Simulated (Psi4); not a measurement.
**singlet CH4ClGeO+: levels of theory compared**

Aim: a comparison of 3 runs (PBE/6-31G*, SVWN5/6-31G*, revPBE/6-31G*) of singlet CH4ClGeO+. 

The results are computed with Psi4 1.11.

## 1. The molecule

CH4ClGeO+: 8 atoms, total charge +1, spin state singlet. SMILES of the parent species: `[CH3][Ge]([OH])[Cl]`. Geometry: relaxed at PBE0-D4/def2-TZVP. This is one conformer, not always the lowest. That shape belongs to the parent species and isn't relaxed for this state.

Bond lengths: C1–Ge2 1.958 Å, Ge2–O3 1.780 Å, Ge2–Cl4 2.184 Å, C1–H5 1.090 Å, C1–H6 1.092 Å, C1–H7 1.089 Å, O3–H8 0.961 Å. Angles: C1–Ge2–O3 104.8°, C1–Ge2–Cl4 109.0°, O3–Ge2–Cl4 106.9°, Ge2–C1–H5 109.2°, Ge2–C1–H6 107.2°, Ge2–C1–H7 109.9°, Ge2–O3–H8 113.2°, H5–C1–H6 110.0°, H5–C1–H7 110.2°, H6–C1–H7 110.2°.

## 2. Energy and gradient at PBE/6-31G(d) (spherical functions) (run 1)

The input, calc.dat:

```
memory 2200 MB

molecule system {
  1 1
  C      0.070000     1.235100    -0.045900
  Ge    -0.661500    -0.553500     0.272700
  O      0.714600    -1.504600     0.880000
  Cl    -1.247100    -1.432100    -1.639400
  H      0.419500     1.652400     0.898100
  H      0.906900     1.122600    -0.737600
  H     -0.694800     1.876200    -0.480900
  H      0.584600    -2.453200     0.797100
  symmetry c1
}

set {
  puream true
  e_convergence 1e-09
  d_convergence 1e-08
  scf_type pk
  dft_radial_points 99
  dft_spherical_points 590
}

result, w = gradient('pbe/6-31G*', return_wfn=True)
oeprop(w, 'QUADRUPOLE', 'LOWDIN_CHARGES', 'WIBERG_LOWDIN_INDICES')
```

The run is started by

```console
$ psi4 -n 1 calc.dat calc.out
```

calc.out:

```text
[...]
  Running in c1 symmetry.
[...]
  Nuclear repulsion =  363.285753670846702
[...]
  Multiplicity = 1
[...]
  Nalpha       = 33
  Nbeta        = 33
[...]
    Number of basis functions: 86
[...]
   @RKS iter   1: -2649.90030778351593   -1.28861e+00   3.39409e-02 DIIS/ADIIS
[...]
   @RKS iter  14: -2651.73200928432561   -1.04592e-11   8.38691e-09 DIIS
[...]
  @RKS Final Energy: -2651.73200928432561
   => Energetics <=
    Nuclear Repulsion Energy =            363.2857536708467023
    One-Electron Energy =               -4394.2959563790755055
    Two-Electron Energy =                1501.1003021317087587
    DFT Exchange-Correlation Energy =    -121.8221087078054552
    Empirical Dispersion Energy =           0.0000000000000000
    VV10 Nonlocal Energy =                  0.0000000000000000
    Total Energy =                      -2651.7320092843256134
[...]
  -Total Gradient:
     Atom            X                  Y                   Z
    ------   -----------------  -----------------  -----------------
       1        0.011591325741    -0.017706185885    -0.012942556731
       2       -0.034293957960     0.010553691638     0.041706444445
       3        0.015459304745    -0.024125329610    -0.011611103307
       4        0.007500828742    -0.003121322833    -0.019727932411
       5       -0.001424923956    -0.001840751027    -0.007645653948
       6       -0.004633488958     0.012651808005     0.005749885774
       7        0.006860199659    -0.003341818494     0.002340690885
       8       -0.001048052129     0.026942166401     0.002133521049
[...]
```

It took 15 s on 1 thread of AMD EPYC 9R45 (Zen 5), shared host; peak memory 1.2 GiB.

## 3. A single-point energy at SVWN5/6-31G(d) (spherical functions) (run 2)

The input, ch4clgeo.xyz:

```xyz
8
CH4ClGeO
C      0.070000     1.235100    -0.045900
Ge    -0.661500    -0.553500     0.272700
O      0.714600    -1.504600     0.880000
Cl    -1.247100    -1.432100    -1.639400
H      0.419500     1.652400     0.898100
H      0.906900     1.122600    -0.737600
H     -0.694800     1.876200    -0.480900
H      0.584600    -2.453200     0.797100
```

The input, run.py:

```python
import psi4

psi4.set_memory(2200000000)
psi4.set_num_threads(1)
psi4.core.set_output_file('ch4clgeo.out', False)

with open('ch4clgeo.xyz') as f:
    atoms = ''.join(f.readlines()[2:])
mol = psi4.geometry('1 1\n' + atoms + 'symmetry c1\nno_reorient\nno_com')

options = {'basis': '6-31G*', 'puream': True, 'e_convergence': 1e-09, 'd_convergence': 1e-08, 'scf_type': 'pk', 'dft_radial_points': 99, 'dft_spherical_points': 590}
psi4.set_options(options)

e, wfn = psi4.energy('scf', dft_functional={"name": "SVWN5", "x_functionals": {"LDA_X": {}}, "c_functionals": {"LDA_C_VWN": {}}}, molecule=mol, return_wfn=True)
psi4.oeprop(wfn, 'MULLIKEN_CHARGES', 'DIPOLE', 'LOWDIN_CHARGES')
print(f'scf energy: {e:.10f} Eh')
```

The run is started by

```console
$ python run.py
```

ch4clgeo.out:

```text
[...]
  Running in c1 symmetry.
[...]
  Nuclear repulsion =  363.285753670846702
[...]
  Multiplicity = 1
[...]
  Nalpha       = 33
  Nbeta        = 33
[...]
    Number of basis functions: 86
[...]
   @RKS iter   1: -2644.92188814474139   -1.19728e+00   3.41521e-02 DIIS/ADIIS
[...]
   @RKS iter  15: -2646.81075677829358   -5.00222e-12   2.87176e-09 DIIS
[...]
  @RKS Final Energy: -2646.81075677829358
   => Energetics <=
    Nuclear Repulsion Energy =            363.2857536708467023
    One-Electron Energy =               -4394.0769751160723899
    Two-Electron Energy =                1500.8236205973205415
    DFT Exchange-Correlation Energy =    -116.8431559303882636
    Empirical Dispersion Energy =           0.0000000000000000
    VV10 Nonlocal Energy =                  0.0000000000000000
    Total Energy =                      -2646.8107567782935803
[...]
 Multipole Moments:
 ------------------------------------------------------------------------------------
     Multipole            Electronic (a.u.)      Nuclear  (a.u.)        Total (a.u.)
 ------------------------------------------------------------------------------------
 L = 1.  Multiply by 2.5417464519 to convert [e a0] to [Debye]
 Dipole X            :         65.2106766          -66.1700831           -0.9594064
 Dipole Y            :         83.3676378          -84.0661674           -0.6985296
 Dipole Z            :         22.7896348          -22.4917093            0.2979255
 Magnitude           :                                                    1.2235865
[...]
```

Standard output:

```text
scf energy: -2646.8107567783 Eh
```

Wall time 8.1 s (1 thread of AMD EPYC 9R45 (Zen 5), shared host); peak memory 0.56 GiB.

## 4. Energy and gradient at revPBE/6-31G(d) (spherical functions) (run 3)

The input, job.in:

```
memory 2.2 GB

molecule {
  1 1
  C
  Ge 1 r2
  O 2 r3 1 a3
  Cl 2 r4 3 a4 1 d4
  H 1 r5 2 a5 3 d5
  H 1 r6 5 a6 2 d6
  H 1 r7 5 a7 6 d7
  H 3 r8 2 a8 1 d8

  r2 = 1.958491
  r3 = 1.779622
  a3 = 104.76059
  r4 = 2.18426
  a4 = 106.92189
  d4 = 115.56571
  r5 = 1.089691
  a5 = 109.18388
  d5 = -62.43092
  r6 = 1.091562
  a6 = 110.03044
  d6 = -117.36541
  r7 = 1.088647
  a7 = 110.24031
  d7 = -121.80775
  r8 = 0.961049
  a8 = 113.17139
  d8 = -160.4348
  symmetry c1
  no_reorient
  no_com
}

set basis 6-31G*
set puream true
set e_convergence 1e-09
set d_convergence 1e-08
set scf_type pk
set dft_radial_points 99
set dft_spherical_points 590

energy_value, wavefunction = gradient("revpbe", return_wfn=True)
oeprop(wavefunction, "LOWDIN_CHARGES", "MAYER_INDICES", "WIBERG_LOWDIN_INDICES", title="REVPBE")
```

The run is started by

```console
$ psi4 -i job.in -o job.out -n 1
```

job.out:

```text
[...]
  Running in c1 symmetry.
[...]
  Nuclear repulsion =  363.285780138025018
[...]
  Multiplicity = 1
[...]
  Nalpha       = 33
  Nbeta        = 33
[...]
    Number of basis functions: 86
[...]
   @RKS iter   1: -2650.28097934859397   -1.31792e+00   3.38478e-02 ADIIS/DIIS
[...]
   @RKS iter  14: -2652.09257382374881   -5.00222e-12   5.90154e-09 DIIS
[...]
  @RKS Final Energy: -2652.09257382374881
   => Energetics <=
    Nuclear Repulsion Energy =            363.2857801380250180
    One-Electron Energy =               -4394.3533777030215788
    Two-Electron Energy =                1501.1712200475342343
    DFT Exchange-Correlation Energy =    -122.1961963062863816
    Empirical Dispersion Energy =           0.0000000000000000
    VV10 Nonlocal Energy =                  0.0000000000000000
    Total Energy =                      -2652.0925738237488076
[...]
  -Total Gradient:
     Atom            X                  Y                   Z
    ------   -----------------  -----------------  -----------------
       1       -0.019663713084    -0.012063154104     0.012611589531
       2        0.048044583298     0.018514344091     0.008644502668
       3       -0.021012406942    -0.013704708928     0.013081856046
       4       -0.018726912180    -0.002903934260    -0.004213267667
       5       -0.007484226435     0.003168715347     0.001223901935
       6        0.009877597225     0.006388589581    -0.008654475352
       7       -0.000262009341    -0.008108296262     0.001130924197
       8        0.009230684893     0.008700975918    -0.023839555891
[...]
```

Run time: 15 s. Hardware: 1 thread of AMD EPYC 9R45 (Zen 5), shared host; peak memory 1.2 GiB.

## 5. All runs side by side

```
run                                level      task   energy (Eh)  HOMO energy (eV)  LUMO energy (eV)  HOMO–LUMO gap (eV)  wall time
  1     PBE/6-31G* (spherical functions)  gradient  -2651.732009            -13.19            -11.13                2.05       15 s
  2   SVWN5/6-31G* (spherical functions)    energy  -2646.810757            -13.32            -11.33                1.99      8.1 s
  3  revPBE/6-31G* (spherical functions)  gradient  -2652.092574            -13.14            -11.07                2.08       15 s
```

## 6. Summary of results

| quantity | value |
| --- | --- |
| run 3: total energy | -2652.09257 Eh |
| run 3: HOMO energy | -13.14 eV |
| run 3: LUMO energy | -11.07 eV |
| run 3: HOMO–LUMO gap | 2.08 eV |
| run 3: largest force on an atom | 2.685 eV/Å |

**Reading.** The HOMO–LUMO gap runs from 1.99 eV (SVWN5/6-31G*) to 2.08 eV (revPBE/6-31G*). Totals of different functionals can't be ranked against each other. All runs together took 38 s, the longest 15 s.
